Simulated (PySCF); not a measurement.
# SbH (triplet) with other numerical set-ups

Which parts of the numerical set-up matter for SbH (triplet)? Each run edits the base script.

Computed with PySCF 2.14.0. Level: each script names its method and basis.

2 further runs of the same task are left out: 1 for a known fault of the program, 1 that didn't finish.

## 1. The system as given

SbH (triplet): 2 atoms, charge 0, spin multiplicity 3.

Bond lengths: Sb1–H2 1.685 Å.

## 2. The run that the others are compared with

input.py

```python
from pyscf import gto, scf

mol = gto.M(
    atom='Sb 0 0 0; H 0 0 1.685',
    basis='jorge-dzp-dkh',
    charge=0,
    spin=2,
    verbose=4,
)
mf = scf.ROHF(mol)
mf = mf.sfx2c1e()
mf.kernel()
mf.analyze()
print('orbital energies (hartree):', mf.mo_energy[..., max(0, mol.nelec[1]-3):mol.nelec[0]+3].round(4))
```

Started as:

```
OMP_NUM_THREADS=1 python input.py
```

Its log is not repeated here.

In short: E(SCF) = -6471.123642 Eh, 8 cycles, μ = 0.03 D.

The bond length is a typed value, not an optimised one. The triplet is typed in the script; nothing here shows that it is the ground state.

## 3. Density fitting weigend

Variant 1 changes density fitting: none → weigend.

input.py, as its differences from that of step 2:

```diff
@@ -11,2 +11,3 @@
 mf = mf.sfx2c1e()
+mf = mf.density_fit(auxbasis='weigend')
 mf.kernel()
```

Started as:

```
OMP_NUM_THREADS=1 python input.py
```

Standard output:

```text
PySCF version 2.14.0

[INPUT] verbose = 4
[INPUT] num. atoms = 2
[INPUT] num. electrons = 52
[INPUT] charge = 0
[INPUT] spin (= nelec alpha-beta = 2S) = 2
[INPUT] symmetry False subgroup None
[INPUT] Mole.unit = angstrom
[INPUT] Symbol           X                Y                Z      unit          X                Y                Z       unit  Magmom
[INPUT]  1 Sb     0.000000000000   0.000000000000   0.000000000000 AA    0.000000000000   0.000000000000   0.000000000000 Bohr   0.0
[INPUT]  2 H      0.000000000000   0.000000000000   1.685000000000 AA    0.000000000000   0.000000000000   3.184188519892 Bohr   0.0

nuclear repulsion = 16.0166396183502
number of shells = 21
number of NR pGTOs = 118
number of NR cGTOs = 53
basis = jorge-dzp-dkh
ecp = {}

******** <class 'pyscf.df.df_jk.DFsfX2C1eROHF'> ********
method = DFsfX2C1eROHF
initial guess = minao
damping factor = 0
level_shift factor = 0
DIIS = <class 'pyscf.scf.diis.CDIIS'>
diis_start_cycle = 1
diis_space = 8
diis_damp = 0
SCF conv_tol = 1e-09
SCF conv_tol_grad = None
SCF max_cycles = 50
direct_scf = False
num. doubly occ = 25  num. singly occ = 2

******** <class 'pyscf.x2c.sfx2c1e.SpinFreeX2CHelper'> ********
approx = 1e
xuncontract = 1
Set gradient conv threshold to 3.16228e-05
******** <class 'pyscf.df.df.DF'> ********
auxbasis = weigend
init E= -6551.97161954008
  HOMO = -0.347436631092208  LUMO = -0.0573973123057121  gap/eV = 7.89237
cycle= 1 E= -6564.30405415245  delta_E= -12.3  |g|= 1.24  |ddm|= 1.88
  HOMO = -0.124146061914444  LUMO = 0.15177444789731  gap/eV = 7.50818
cycle= 2 E= -6564.33282804684  delta_E= -0.0288  |g|= 0.156  |ddm|= 0.601
  HOMO = -0.157274612261571  LUMO = 0.14057851866525  gap/eV = 8.10500
cycle= 3 E= -6564.33541093888  delta_E= -0.00258  |g|= 0.0439  |ddm|= 0.186
  HOMO = -0.149828111899481  LUMO = 0.144424758067293  gap/eV = 8.00703
cycle= 4 E= -6564.3356439885  delta_E= -0.000233  |g|= 0.00727  |ddm|= 0.0424
  HOMO = -0.14963697673537  LUMO = 0.144806557165948  gap/eV = 8.01222
cycle= 5 E= -6564.33565119905  delta_E= -7.21e-06  |g|= 0.00141  |ddm|= 0.00526
  HOMO = -0.14978439367546  LUMO = 0.144849233823342  gap/eV = 8.01739
cycle= 6 E= -6564.33565197804  delta_E= -7.79e-07  |g|= 0.000153  |ddm|= 0.00315
  HOMO = -0.149768542595761  LUMO = 0.144869263194974  gap/eV = 8.01750
cycle= 7 E= -6564.33565198844  delta_E= -1.04e-08  |g|= 1.37e-05  |ddm|= 0.00039
  HOMO = -0.149771463249303  LUMO = 0.14486720586501  gap/eV = 8.01753
cycle= 8 E= -6564.33565198855  delta_E= -1.09e-10  |g|= 1.95e-06  |ddm|= 4.15e-05
  HOMO = -0.149771049259204  LUMO = 0.144867503194112  gap/eV = 8.01752
Extra cycle  E= -6564.33565198856  delta_E= -1.09e-11  |g|= 6.38e-07  |ddm|= 4.99e-06
converged SCF energy = -6564.33565198856
**** SCF Summaries ****
Total Energy =                       -6564.335651988563768
Nuclear Repulsion Energy =              16.016639618350151
One-electron Energy =                -8894.438533318312693
Two-electron Energy =                 2314.086241711398998
Two-electron Coulomb Energy =         2393.706043340076576
DFT Exchange-Correlation Energy =      -79.619801628677578
HOMO-LUMO gap [eV] =                     8.017523387181191
**** MO energy ****
                Roothaan           | alpha              | beta
MO #1   energy= -1182.00283051094  | -1182.00283077493  | -1182.00283024695  occ= 2
MO #2   energy= -185.056525132107  | -185.056533425284  | -185.056516838936  occ= 2
MO #3   energy= -173.664244299669  | -173.664394538298  | -173.664094061041  occ= 2
MO #4   energy= -173.664244299666  | -173.664394538296  | -173.664094061039  occ= 2
MO #5   energy= -173.661726664528  | -173.66172702606   | -173.661726302998  occ= 2
MO #6   energy= -35.0878570607808  | -35.0880133078026  | -35.0877008137642  occ= 2
MO #7   energy= -29.3868322776691  | -29.3886285724537  | -29.3850359828887  occ= 2
MO #8   energy= -29.3868322776507  | -29.3886285724342  | -29.3850359828693  occ= 2
MO #9   energy= -29.3718552202973  | -29.3718650662262  | -29.3718453743653  occ= 2
MO #10  energy= -18.7083081620029  | -18.708405428294   | -18.7082108957143  occ= 2
MO #11  energy= -18.7083081619944  | -18.708405428284   | -18.7082108957043  occ= 2
MO #12  energy= -18.696702803628   | -18.6967537898954  | -18.6966518173592  occ= 2
MO #13  energy= -18.696702803616   | -18.6967537898855  | -18.6966518173493  occ= 2
MO #14  energy= -18.6942316645128  | -18.6942643469601  | -18.6941989820711  occ= 2
MO #15  energy= -6.69281411209097  | -6.69579786247671  | -6.68983036170772  occ= 2
MO #16  energy= -4.80793239398692  | -4.81319058051181  | -4.80267420746996  occ= 2
MO #17  energy= -4.8079323939833   | -4.81319058050991  | -4.80267420746817  occ= 2
MO #18  energy= -4.79299054282902  | -4.79318810585452  | -4.79279297980439  occ= 2
MO #19  energy= -1.16443211039914  | -1.16770472312623  | -1.16115949766746  occ= 2
MO #20  energy= -1.16391810449134  | -1.17150849179413  | -1.15632771718921  occ= 2
MO #21  energy= -1.16391810448517  | -1.17150849178855  | -1.15632771718355  occ= 2
MO #22  energy= -1.16019961222368  | -1.16467149639383  | -1.1557277280469   occ= 2
MO #23  energy= -1.16019961221774  | -1.16467149638785  | -1.15572772804097  occ= 2
MO #24  energy= -0.690139587680288 | -0.750317153301867 | -0.629962022061648 occ= 2
MO #25  energy= -0.409809645532038 | -0.433643002211181 | -0.38597628884747  occ= 2
MO #26  energy= -0.149771049270125 | -0.331532237266133 | 0.0319901542939548 occ= 1
MO #27  energy= -0.149771049259204 | -0.331532237257802 | 0.0319901543078453 occ= 1
MO #28  energy= 0.144867503194112  | 0.131675115543123  | 0.158059890849128  occ= 0
MO #29  energy= 0.283527102153363  | 0.278902887907717  | 0.28815131640256   occ= 0
MO #30  energy= 0.299214521832371  | 0.281628303715328  | 0.316800725112601  occ= 0
MO #31  energy= 0.299214521840399  | 0.281628303724235  | 0.316800725122278  occ= 0
MO #32  energy= 0.350593470853589  | 0.328989016722408  | 0.372197924980091  occ= 0
MO #33  energy= 0.695668815080042  | 0.690812052714638  | 0.70052557744291   occ= 0
MO #34  energy= 1.40604249221948   | 1.38780280937671   | 1.42428217406515   occ= 0
MO #35  energy= 1.40604249226005   | 1.38780280941903   | 1.42428217410719   occ= 0
MO #36  energy= 1.49487017821089   | 1.48461883217665   | 1.50512152424702   occ= 0
MO #37  energy= 1.53977644078565   | 1.49893828913665   | 1.58061459243222   occ= 0
MO #38  energy= 1.53977644080555   | 1.49893828915634   | 1.5806145924519    occ= 0
MO #39  energy= 1.83795892020487   | 1.82953185637696   | 1.84638598426501   occ= 0
MO #40  energy= 1.83795892023181   | 1.82953185640535   | 1.84638598429381   occ= 0
MO #41  energy= 2.30410757352114   | 2.29879448453783   | 2.30942066250608   occ= 0
MO #42  energy= 2.74801102748257   | 2.74738213804196   | 2.74863991692412   occ= 0
MO #43  energy= 2.74801102749602   | 2.74738213805544   | 2.74863991693761   occ= 0
MO #44  energy= 2.74911397907318   | 2.74825398245281   | 2.74997397569547   occ= 0
MO #45  energy= 2.74911397907995   | 2.74825398245819   | 2.74997397570084   occ= 0
MO #46  energy= 2.76658754751523   | 2.76615629954781   | 2.76701879551801   occ= 0
MO #47  energy= 2.76658754752219   | 2.76615629955003   | 2.76701879552023   occ= 0
MO #48  energy= 2.92943264904318   | 2.92871081922285   | 2.93015447885956   occ= 0
MO #49  energy= 105.314666826473   | 105.312653493091   | 105.31668015986    occ= 0
MO #50  energy= 105.314666826484   | 105.312653493099   | 105.316680159868   occ= 0
MO #51  energy= 105.352220860285   | 105.35219183972    | 105.352249880848   occ= 0
MO #52  energy= 111.274213734883   | 111.273870449122   | 111.274557020647   occ= 0
MO #53  energy= 1979.155216312     | 1979.15520058827   | 1979.15523203573   occ= 0
 ** Mulliken pop on meta-lowdin orthogonal AOs  **
 ** Mulliken pop  **
pop of  0 Sb 1s           1.99993
pop of  0 Sb 2s           1.99638
pop of  0 Sb 3s           1.99869
pop of  0 Sb 4s           1.99865
pop of  0 Sb 5s           1.86695
pop of  0 Sb 6s           0.00536
pop of  0 Sb 7s           0.00120
pop of  0 Sb 8s           0.00418
pop of  0 Sb 2px          1.99318
pop of  0 Sb 2py          1.99318
pop of  0 Sb 2pz          1.99318
pop of  0 Sb 3px          1.99498
pop of  0 Sb 3py          1.99498
pop of  0 Sb 3pz          1.99491
pop of  0 Sb 4px          1.99953
pop of  0 Sb 4py          1.99953
pop of  0 Sb 4pz          1.99962
pop of  0 Sb 5px          0.99890
pop of  0 Sb 5py          0.99890
pop of  0 Sb 5pz          1.08090
pop of  0 Sb 6px          0.00243
pop of  0 Sb 6py          0.00243
pop of  0 Sb 6pz          0.01317
pop of  0 Sb 7px          0.01091
pop of  0 Sb 7py          0.01091
pop of  0 Sb 7pz          0.01196
pop of  0 Sb 3dxy         1.99974
pop of  0 Sb 3dyz         1.99974
pop of  0 Sb 3dz^2        1.99971
pop of  0 Sb 3dxz         1.99974
pop of  0 Sb 3dx2-y2      1.99974
pop of  0 Sb 4dxy         1.98790
pop of  0 Sb 4dyz         1.98703
pop of  0 Sb 4dz^2        1.97064
pop of  0 Sb 4dxz         1.98703
pop of  0 Sb 4dx2-y2      1.98790
pop of  0 Sb 5dxy         0.01233
pop of  0 Sb 5dyz         0.01263
pop of  0 Sb 5dz^2        0.01256
pop of  0 Sb 5dxz         0.01263
pop of  0 Sb 5dx2-y2      0.01233
pop of  0 Sb 4f-3         0.00000
pop of  0 Sb 4f-2         0.00002
pop of  0 Sb 4f-1         0.00001
pop of  0 Sb 4f+0         0.00019
pop of  0 Sb 4f+1         0.00001
pop of  0 Sb 4f+2         0.00002
pop of  0 Sb 4f+3         0.00000
pop of  1 H 1s            1.04145
pop of  1 H 2s            0.00235
pop of  1 H 2px           0.00066
pop of  1 H 2py           0.00066
pop of  1 H 2pz           0.00800
 ** Mulliken atomic charges  **
charge of    0Sb =      0.05312
charge of    1H =     -0.05312
Dipole moment(X, Y, Z, Debye):  0.00000,  0.00000,  0.39449
orbital energies (hartree): [-1.1602 -0.6901 -0.4098 -0.1498 -0.1498  0.1449  0.2835  0.2992]
```

It took 0.81 s on 1 thread of Intel Xeon 6975P-C, shared host.

The density fitting (weigend) was meant as a poor choice, so the numbers below may not describe SbH (triplet) as the base run means it. Result: E(SCF) = -6564.335652 Eh, 8 cycles, μ = 0.39 D.

The weigend set is made for the Coulomb term alone, and here it fits exchange too. Fitting should move the energy by under a millihartree an atom: this set doesn't cover the cores, and the row isn't comparable.

## 4. Crenbl (core potential on, X2C off)

Variant 2 changes basis set: jorge-dzp-dkh → crenbl; core potential: off → on; spin-free X2C: on → off. The core potential changes with it: totals don't compare.

input.py

```python
from pyscf import gto, scf

mol = gto.M(
    atom='Sb 0 0 0; H 0 0 1.685',
    basis='crenbl',
    ecp={'Sb': 'crenbl'},
    charge=0,
    spin=2,
    verbose=4,
)
mf = scf.ROHF(mol)
mf.kernel()
mf.mulliken_pop()
mf.dip_moment()
print('orbital energies (hartree):', mf.mo_energy[..., max(0, mol.nelec[1]-3):mol.nelec[0]+3].round(4))
```

Started as:

```
OMP_NUM_THREADS=1 python input.py
```

Standard output:

```text
PySCF version 2.14.0

[INPUT] verbose = 4
[INPUT] num. atoms = 2
[INPUT] num. electrons = 16
[INPUT] charge = 0
[INPUT] spin (= nelec alpha-beta = 2S) = 2
[INPUT] symmetry False subgroup None
[INPUT] Mole.unit = angstrom
[INPUT] Symbol           X                Y                Z      unit          X                Y                Z       unit  Magmom
[INPUT]  1 Sb     0.000000000000   0.000000000000   0.000000000000 AA    0.000000000000   0.000000000000   0.000000000000 Bohr   0.0
[INPUT]  2 H      0.000000000000   0.000000000000   1.685000000000 AA    0.000000000000   0.000000000000   3.184188519892 Bohr   0.0

nuclear repulsion = 4.71077635833828
number of shells = 14
number of NR pGTOs = 36
number of NR cGTOs = 36
basis = crenbl
ecp = {'Sb': 'crenbl'}

******** <class 'pyscf.scf.rohf.ROHF'> ********
method = ROHF
initial guess = minao
damping factor = 0
level_shift factor = 0
DIIS = <class 'pyscf.scf.diis.CDIIS'>
diis_start_cycle = 1
diis_space = 8
diis_damp = 0
SCF conv_tol = 1e-09
SCF conv_tol_grad = None
SCF max_cycles = 50
direct_scf = True
direct_scf_tol = 1e-13
num. doubly occ = 7  num. singly occ = 2
Set gradient conv threshold to 3.16228e-05
init E= -75.5748046087772
  HOMO = -0.520577507728132  LUMO = -0.212265239100224  gap/eV = 8.38960
cycle= 1 E= -80.8896409196369  delta_E= -5.31  |g|= 1.39  |ddm|= 11.6
  HOMO = -0.0562427481980281  LUMO = 0.169596661104198  gap/eV = 6.14540
cycle= 2 E= -81.1194487392119  delta_E= -0.23  |g|= 0.551  |ddm|= 8.79
  HOMO = -0.141941150939693  LUMO = 0.135343593177416  gap/eV = 7.54530
cycle= 3 E= -81.1566884557999  delta_E= -0.0372  |g|= 0.012  |ddm|= 1.83
  HOMO = -0.145307246439708  LUMO = 0.136446623609013  gap/eV = 7.66691
cycle= 4 E= -81.156813225788  delta_E= -0.000125  |g|= 0.0031  |ddm|= 0.0486
  HOMO = -0.144365780631444  LUMO = 0.136919685093425  gap/eV = 7.65417
cycle= 5 E= -81.1568215271285  delta_E= -8.3e-06  |g|= 0.000447  |ddm|= 0.0184
  HOMO = -0.144646726979752  LUMO = 0.136811252334163  gap/eV = 7.65886
cycle= 6 E= -81.1568216264144  delta_E= -9.93e-08  |g|= 9.8e-05  |ddm|= 0.00425
  HOMO = -0.144649745477773  LUMO = 0.136806441617534  gap/eV = 7.65881
cycle= 7 E= -81.1568216333607  delta_E= -6.95e-09  |g|= 2.53e-05  |ddm|= 0.000991
  HOMO = -0.14464721394437  LUMO = 0.136806857457084  gap/eV = 7.65876
cycle= 8 E= -81.1568216337697  delta_E= -4.09e-10  |g|= 3.16e-06  |ddm|= 0.000341
  HOMO = -0.144646597851231  LUMO = 0.136806901894763  gap/eV = 7.65874
Extra cycle  E= -81.1568216337759  delta_E= -6.22e-12  |g|= 1.03e-06  |ddm|= 3.95e-05
converged SCF energy = -81.1568216337759
 ** Mulliken pop  **
pop of  0 Sb 5s          -2.13830
pop of  0 Sb 6s           2.64266
pop of  0 Sb 7s           1.42574
pop of  0 Sb 5px         -0.03345
pop of  0 Sb 5py         -0.03345
pop of  0 Sb 5pz         -0.03702
pop of  0 Sb 6px          0.53273
pop of  0 Sb 6py          0.53273
pop of  0 Sb 6pz          0.64100
pop of  0 Sb 7px          0.50060
pop of  0 Sb 7py          0.50060
pop of  0 Sb 7pz          0.34434
pop of  0 Sb 4dxy         0.47810
pop of  0 Sb 4dyz         0.47775
pop of  0 Sb 4dz^2        0.48024
pop of  0 Sb 4dxz         0.47775
pop of  0 Sb 4dx2-y2      0.47810
pop of  0 Sb 5dxy         0.87877
pop of  0 Sb 5dyz         0.87885
pop of  0 Sb 5dz^2        0.87868
pop of  0 Sb 5dxz         0.87885
pop of  0 Sb 5dx2-y2      0.87877
pop of  0 Sb 6dxy         0.55145
pop of  0 Sb 6dyz         0.54998
pop of  0 Sb 6dz^2        0.54743
pop of  0 Sb 6dxz         0.54998
pop of  0 Sb 6dx2-y2      0.55145
pop of  0 Sb 7dxy         0.09168
pop of  0 Sb 7dyz         0.09353
pop of  0 Sb 7dz^2        0.13009
pop of  0 Sb 7dxz         0.09353
pop of  0 Sb 7dx2-y2      0.09168
pop of  1 H 1s            0.00575
pop of  1 H 2s            0.10114
pop of  1 H 3s            0.56957
pop of  1 H 4s            0.40868
 ** Mulliken atomic charges  **
charge of    0Sb =      0.08514
charge of    1H =     -0.08514
Dipole moment(X, Y, Z, Debye): -0.00000,  0.00000, -0.01827
orbital energies (hartree): [-1.6134 -0.6839 -0.4082 -0.1446 -0.1446  0.1368  0.3705  0.4141]
```

Run time: 0.5 s. Hardware: 1 thread of Intel Xeon 6975P-C, shared host.

Outcome: E(SCF) = -81.156822 Eh, 8 cycles, μ = 0.02 D.

(Continued in part 2 of 3.)
